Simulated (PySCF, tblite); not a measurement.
**C₃H₅F₅GeS: geometry, infrared bands and NMR shifts**

What infrared bands and NMR shifts should C₃H₅F₅GeS (`F[CH](F)[GeH2][S]CC(F)(F)F`) show?

Programs: tblite 0.8.0 and PySCF 2.14.0, with density-fitted response routines of our own. Each step states its level of theory. These are calculated values for one molecule in the gas phase, unless marked as measured. Atoms count from 0, in the outputs and in this text.

## 1. The molecule as given

15 atoms, charge 0, multiplicity 1; geometry from: force field or distance geometry start.

Bonds of the start (Å): F0–C1 1.40, C1–F2 1.35, C1–Ge3 1.94, Ge3–S4 2.22, S4–C5 1.79, C5–C6 1.49, C6–F7 1.39, C6–F8 1.40, C6–F9 1.40, C1–H10 1.12, Ge3–H11 1.58, Ge3–H12 1.53, C5–H13 1.12, C5–H14 1.13.

## 2. Relaxing the molecule with GFN2-xTB

Job settings and geometry (Å):

```
{"job": {"kind": "relax", "xc": "GFN2-xTB", "basis": "xTB"}, "charge": 0, "multiplicity": 1}
F      4.054500     0.291700    -0.032600
C      2.942200     0.310600    -0.881800
F      3.021100     1.438900    -1.617900
Ge     1.307000     0.190800     0.158100
S     -0.143400    -1.256100    -0.694600
C     -1.778400    -1.012500    -0.000200
C     -2.442000     0.279500    -0.343300
F     -1.753300     1.417600     0.052000
F     -3.623900     0.303700     0.415800
F     -2.821700     0.373200    -1.682800
H      3.053300    -0.574400    -1.560000
H      1.597300    -0.311800     1.630700
H      0.670200     1.576800     0.269000
H     -2.405600    -1.869300    -0.359200
H     -1.681700    -1.150700     1.119200
```

On the command line:

```sh
$ OMP_NUM_THREADS=1 python probes_run.py task.json out
```

This one command runs all jobs of the session in turn.

Output:

```text
step      E/eV     max force
  0   -1028.96198    2.392
  1   -1029.30311    1.302
  2   -1029.41485    0.902
  3   -1029.44524    0.466
  4   -1029.46612    0.219
  5   -1029.47247    0.206
  6   -1029.48279    0.206
  7   -1029.48922    0.212
  8   -1029.49734    0.191
  9   -1029.50352    0.178
 10   -1029.50817    0.137
 11   -1029.51101    0.128
 12   -1029.51351    0.139
 13   -1029.51625    0.159
 14   -1029.51891    0.147
 15   -1029.52100    0.136
 16   -1029.52281    0.138
 17   -1029.52474    0.135
 18   -1029.52663    0.112
 19   -1029.52809    0.108
 20   -1029.52909    0.098
 21   -1029.53006    0.116
 22   -1029.53142    0.144
 23   -1029.53311    0.141
 24   -1029.53458    0.100
 25   -1029.53556    0.084
 26   -1029.53636    0.075
 27   -1029.53729    0.106
 28   -1029.53836    0.106
 29   -1029.53930    0.083
 30   -1029.53990    0.048
 31   -1029.54030    0.047
 32   -1029.54070    0.057
 33   -1029.54120    0.072
 34   -1029.54184    0.083
 35   -1029.54261    0.065
 36   -1029.54350    0.080
 37   -1029.54441    0.073
 38   -1029.54521    0.089
 39   -1029.54590    0.085
 40   -1029.54663    0.066
 41   -1029.54768    0.080
 42   -1029.54937    0.122
 43   -1029.55175    0.154
 44   -1029.55412    0.117
 45   -1029.55591    0.098
 46   -1029.55733    0.089
 47   -1029.55904    0.157
 48   -1029.56155    0.196
 49   -1029.56469    0.177
 50   -1029.56773    0.173
 51   -1029.57047    0.156
 52   -1029.57358    0.173
 53   -1029.57803    0.181
 54   -1029.58120    0.120
 55   -1029.58349    0.096
 56   -1029.58479    0.094
 57   -1029.58635    0.117
 58   -1029.58875    0.177
 59   -1029.59221    0.194
 60   -1029.59650    0.187
 61   -1029.60031    0.142
 62   -1029.60229    0.086
 63   -1029.60360    0.096
 64   -1029.60602    0.143
 65   -1029.60890    0.146
 66   -1029.61251    0.173
 67   -1029.61622    0.178
 68   -1029.61978    0.153
 69   -1029.62272    0.128
 70   -1029.62511    0.128
 71   -1029.62672    0.104
 72   -1029.62787    0.087
 73   -1029.62878    0.081
 74   -1029.62950    0.051
 75   -1029.62994    0.049
 76   -1029.63023    0.041
 77   -1029.63043    0.031
 78   -1029.63060    0.026
 79   -1029.63075    0.026
 80   -1029.63089    0.038
 81   -1029.63104    0.036
 82   -1029.63122    0.036
 83   -1029.63145    0.040
 84   -1029.63173    0.039
 85   -1029.63202    0.050
 86   -1029.63228    0.037
 87   -1029.63249    0.029
 88   -1029.63267    0.031
 89   -1029.63284    0.035
 90   -1029.63301    0.033
 91   -1029.63318    0.029
 92   -1029.63333    0.033
 93   -1029.63348    0.035
 94   -1029.63364    0.043
 95   -1029.63386    0.038
 96   -1029.63413    0.039
 97   -1029.63440    0.035
 98   -1029.63465    0.045
 99   -1029.63494    0.057
100   -1029.63540    0.059
101   -1029.63622    0.090
102   -1029.63751    0.118
103   -1029.63914    0.132
104   -1029.64104    0.139
105   -1029.64195    0.178
106   -1029.64083    0.403
107   -1029.64606    0.101
108   -1029.64749    0.086
109   -1029.64963    0.189
110   -1029.65081    0.080
111   -1029.65144    0.055
112   -1029.65291    0.060
113   -1029.65350    0.047
114   -1029.65374    0.036
115   -1029.65388    0.032
116   -1029.65408    0.030
117   -1029.65452    0.032
118   -1029.65469    0.038
119   -1029.65501    0.042
120   -1029.65530    0.047
121   -1029.65574    0.057
122   -1029.65623    0.055
123   -1029.65680    0.046
124   -1029.65738    0.064
125   -1029.65790    0.071
126   -1029.65835    0.054
127   -1029.65876    0.060
128   -1029.65920    0.049
129   -1029.65972    0.059
130   -1029.66031    0.056
131   -1029.66061    0.038
132   -1029.66079    0.030
133   -1029.66090    0.018
134   -1029.66096    0.020
135   -1029.66099    0.015
136   -1029.66101    0.014
137   -1029.66102    0.011
138   -1029.66103    0.007
```

Along the way: (not every step is listed)

```
step  energy from step 0 (eV)  largest force (eV/Å)
   0                   0.0000                2.3922
   1                  -0.3411                1.3019
   2                  -0.4529                0.9015
   3                  -0.4833                0.4657
   4                  -0.5041                0.2190
   5                  -0.5105                0.2058
   6                  -0.5208                0.2063
   7                  -0.5272                0.2117
   8                  -0.5354                0.1913
  20                  -0.5671                0.0982
  32                  -0.5787                0.0567
  44                  -0.5921                0.1172
  56                  -0.6228                0.0942
  68                  -0.6578                0.1529
  80                  -0.6689                0.0379
  92                  -0.6713                0.0327
 104                  -0.6791                0.1388
 116                  -0.6921                0.0301
 128                  -0.6972                0.0485
 133                  -0.6989                0.0182
 134                  -0.6990                0.0196
 135                  -0.6990                0.0145
 136                  -0.6990                0.0137
 137                  -0.6990                0.0112
 138                  -0.6990                0.0073
```

Close pairs (by a distance rule), those that changed most:

| bond | before (Å) | after (Å) | change (Å) |
| --- | --- | --- | --- |
| C1–Ge3 | 1.942 | 2.017 | +0.076 |
| Ge3–H11 | 1.583 | 1.508 | -0.074 |
| C6–F8 | 1.405 | 1.336 | -0.069 |
| C6–F9 | 1.395 | 1.334 | -0.061 |
| C5–H14 | 1.132 | 1.090 | -0.042 |
| F0–C1 | 1.400 | 1.359 | -0.040 |
| S4–C5 | 1.793 | 1.827 | +0.034 |
| C6–F7 | 1.388 | 1.354 | -0.034 |

The next job starts from the end point, and lists it.

## 3. Harmonic vibrations with GFN2-xTB

Job settings and geometry (Å):

```
{"job": {"kind": "ir", "xc": "GFN2-xTB", "basis": "xTB"}, "charge": 0, "multiplicity": 1}
F      3.728539     0.203082     0.236186
C      2.864517     0.204387    -0.812839
F      3.175593     1.293053    -1.565940
Ge     0.988209     0.445307    -0.112501
S     -0.097542    -1.349424    -0.870104
C     -1.729897    -1.205614    -0.061570
C     -2.234201     0.214536    -0.014031
F     -1.575370     0.945557     0.915658
F     -3.527763     0.269412     0.315505
F     -2.092265     0.873981    -1.165248
H      3.077772    -0.686191    -1.416643
H      1.050928     0.456442     1.394564
H      0.467911     1.740201    -0.674086
H     -2.420153    -1.806521    -0.653532
H     -1.680691    -1.590218     0.957013
```

Output:

```text
mode    cm-1     km/mol
  1     -10.7      1.50
  2      43.7      1.14
  3      63.3      3.96
  4      66.5      2.45
  5      98.6      3.25
  6     127.7      7.33
  7     179.0      0.72
  8     211.6      0.22
  9     253.7     21.33
 10     328.7      2.90
 11     340.0      5.43
 12     386.6     45.47
 13     433.1     50.33
 14     474.4      6.81
 15     480.4     15.08
 16     484.6      8.28
 17     561.0     12.85
 18     578.1     49.50
 19     629.9     24.51
 20     688.5    263.26
 21     744.0      3.54
 22     784.1    161.17
 23     829.2     21.49
 24     844.6      9.94
 25     986.1    165.39
 26     996.4    125.24
 27    1057.4    146.99
 28    1067.7    232.93
 29    1144.0     93.18
 30    1181.2    130.43
 31    1198.1     27.12
 32    1228.9     77.08
 33    1257.1      1.84
 34    1404.4     12.22
 35    1919.9    143.06
 36    1991.5    377.10
 37    2902.5     28.36
 38    2993.4      0.27
 39    3009.0      1.62
```

The strongest bands and the atoms that carry them (share of the mass-weighted mode):

```
cm⁻¹  km/mol                        atoms
 688   263.3           H12 64 %, H11 23 %
 784   161.2           H11 49 %, H12 47 %
 986   165.4  C6 37 %, H14 26 %, H13 17 %
1057   147.0    C1 51 %, F0 19 %, F2 18 %
1068   232.9             C6 61 %, F8 19 %
1181   130.4            C6 59 %, H14 23 %
1920   143.1           H11 68 %, H12 31 %
1992   377.1           H12 68 %, H11 30 %
```

## 4. Shielding tensors: PBE0/pcSseg-1

The job, as its differences from that of step 3:

```diff
@@ -1,2 +1,2 @@
-{"job": {"kind": "ir", "xc": "GFN2-xTB", "basis": "xTB"}, "charge": 0, "multiplicity": 1}
+{"job": {"kind": "nmr", "xc": "PBE0", "basis": "pcSseg-1"}, "charge": 0, "multiplicity": 1}
 F      3.728539     0.203082     0.236186
```

With the program's defaults for keys left out, this is: GIAO PBE0/pcSseg-1 NMR shielding, non-relativistic, gas phase.

Output:

```text
coarse grid: 68136 points
cycle   1  E = -3090.2269070526  dE =  7.564e-01  |g| = 1.357e+00  |ddm| = 3.572e+00
cycle   2  E = -3089.9946322506  dE =  2.323e-01  |g| = 1.831e+00  |ddm| = 1.556e+00
cycle   3  E = -3090.4550313418  dE = -4.604e-01  |g| = 1.457e-01  |ddm| = 9.816e-01
cycle   4  E = -3090.4575497982  dE = -2.518e-03  |g| = 6.147e-02  |ddm| = 8.944e-02
cycle   5  E = -3090.4579253437  dE = -3.755e-04  |g| = 8.666e-03  |ddm| = 3.562e-02
cycle   6  E = -3090.4579405880  dE = -1.524e-05  |g| = 2.337e-03  |ddm| = 1.275e-02
cycle   7  E = -3090.4579421842  dE = -1.596e-06  |g| = 5.617e-04  |ddm| = 3.466e-03
final grid: 143288 points
cycle   8  E = -3090.4579870247  dE = -1.297e-08  |g| = 7.465e-04  |ddm| = 1.660e-03
cycle   9  E = -3090.4579869097  dE =  1.150e-07  |g| = 1.078e-03  |ddm| = 1.447e-03
cycle  10  E = -3090.4579871423  dE = -2.326e-07  |g| = 6.354e-05  |ddm| = 8.201e-04
cycle  11  E = -3090.4579871430  dE = -7.249e-10  |g| = 9.878e-06  |ddm| = 6.113e-05
converged SCF energy = -3090.4579871430

GIAO shielding tensors (ppm)
atom      isotropic    diamagn.    paramagn.     s11        s22        s33       span
  0 F      307.551     471.689    -164.138    179.893    313.401    429.361    249.468
  1 C       58.495     248.608    -190.113     37.570     66.772     71.144     33.574
  2 F      305.145     471.557    -166.412    177.477    311.553    426.406    248.929
  3 Ge    1396.097    2756.467   -1360.371   1315.190   1411.598   1461.503    146.313
  4 S      692.027    1057.954    -365.926    560.620    605.211    910.251    349.631
  5 C      151.004     252.327    -101.323    130.596    153.697    168.718     38.122
  6 C       52.610     241.130    -188.520     47.413     51.545     58.873     11.460
  7 F      241.157     478.442    -237.285    160.943    238.266    324.262    163.318
  8 F      248.133     467.836    -219.702    159.783    247.940    336.676    176.893
  9 F      252.330     475.584    -223.254    171.580    259.224    326.186    154.605
 10 H       25.266      28.513      -3.247     23.346     24.711     27.742      4.397
 11 H       26.501      29.569      -3.068     19.474     23.101     36.928     17.454
 12 H       26.454      29.560      -3.105     18.755     24.345     36.263     17.507
 13 H       28.488      27.911       0.577     22.298     27.073     36.094     13.797
 14 H       28.403      29.624      -1.220     22.666     27.165     35.379     12.713
```

It took 87 s on 1 thread of Arm Neoverse N1, shared host; peak memory 0.95 GiB.

The references, computed at this level on geometries of the same kind, shield at (ppm): 1H TMS 31.72, 13C TMS 186.9, 19F CFCl3 170.9, 33S CS2 504, 73Ge GeMe4 1331. Their shielding less the atom's gives the shift. The references are single molecules in the gas phase, so shifts against H2O, NH3, PH3, H3PO4 or CFCl3 are not on the usual liquid scales and can be off by tens of ppm. Atoms listed in one row are averaged.

```
     atoms                                 environment  σ (ppm)  δ (ppm)
        C6                                  CF3 carbon     52.6    134.3
        C1                 sp3 CH bonded to 2 F and Ge     58.5    128.4
        C5                         sp3 CH2 bonded to S    151.0     35.9
       H10  hydrogen on an sp3 CH bonded to 2 F and Ge    25.27     6.45
  H11, H12      hydrogen on a germanium bonded to C, S    26.48     5.24
  H13, H14          hydrogen on an sp3 CH2 bonded to S    28.45     3.27
F7, F8, F9                     fluorine of a CF3 group    247.2    -76.3
    F0, F2                     fluorine of a CF2 group    306.3   -135.4
       Ge3               germanium bonded to C, S, 2 H     1396      -65
        S4                      sulfur bonded to C, Ge      692     -188
```

Charges from the same density, by scheme (e):

```
     atoms  Mulliken    IAO  Hirshfeld  ESP fit
    F0, F2     -0.30  -0.30      -0.11    -0.22
        C1      0.28   0.22       0.07     0.33
       Ge3      0.32   0.56       0.28     0.14
        S4     -0.20  -0.15      -0.10    -0.23
        C5     -0.34  -0.39      -0.10    -0.40
        C6      0.76   0.80       0.26     0.49
F7, F8, F9     -0.26  -0.28      -0.08    -0.16
```

Mayer bond orders: F0–C1 0.91, C1–F2 0.91, C1–Ge3 0.84, Ge3–S4 0.96, S4–C5 0.99, C5–C6 1.00, C6–F7 0.94, C6–F8 1.02, C6–F9 1.01.

## 5. What came out

| quantity | value |
| --- | --- |
| strongest single infrared mode (GFN2-xTB) | 1992 cm⁻¹, 377 km/mol |
| zero-point energy (GFN2-xTB) | 48.6 kcal/mol |
| 13C shifts against TMS (PBE0/pcSseg-1) | 134.3, 128.4, 35.9 ppm |
| 1H shifts against TMS (PBE0/pcSseg-1, means over atoms taken as alike) | 6.45, 5.24, 3.27 ppm |
| 19F shifts against CFCl3 (PBE0/pcSseg-1, means over atoms taken as alike) | -76.3, -135.4 ppm |
| 73Ge shifts against GeMe4 (PBE0/pcSseg-1) | -65 ppm |
| 33S shifts against CS2 (PBE0/pcSseg-1) | -188 ppm |

**Reading.** Relaxing lowered the energy by 0.699 eV in 138 steps; the close pair that moved most is C1–Ge3, from 1.942 to 2.017 Å. The lowest mode is slightly imaginary (11i cm⁻¹), a soft motion within the noise of the Hessian, so the minimum is not strictly shown. The strongest single mode, at 1992 cm⁻¹, moves mainly H12. GFN2-xTB is a fitted tight-binding method: band positions and strengths are rough. Its intensities can rank the bands wrongly. H10 (hydrogen on an sp3 CH bonded to 2 F and Ge) lies farthest downfield among hydrogen, at 6.45 ppm; its carbon carries F, which withdraws density. At PBE0/pcSseg-1: The widest tensor belongs to S4: span 350 ppm, with a paramagnetic part of -366 ppm. Spin-orbit coupling is left out, which matters for shieldings and couplings at and beside the heavy atoms.
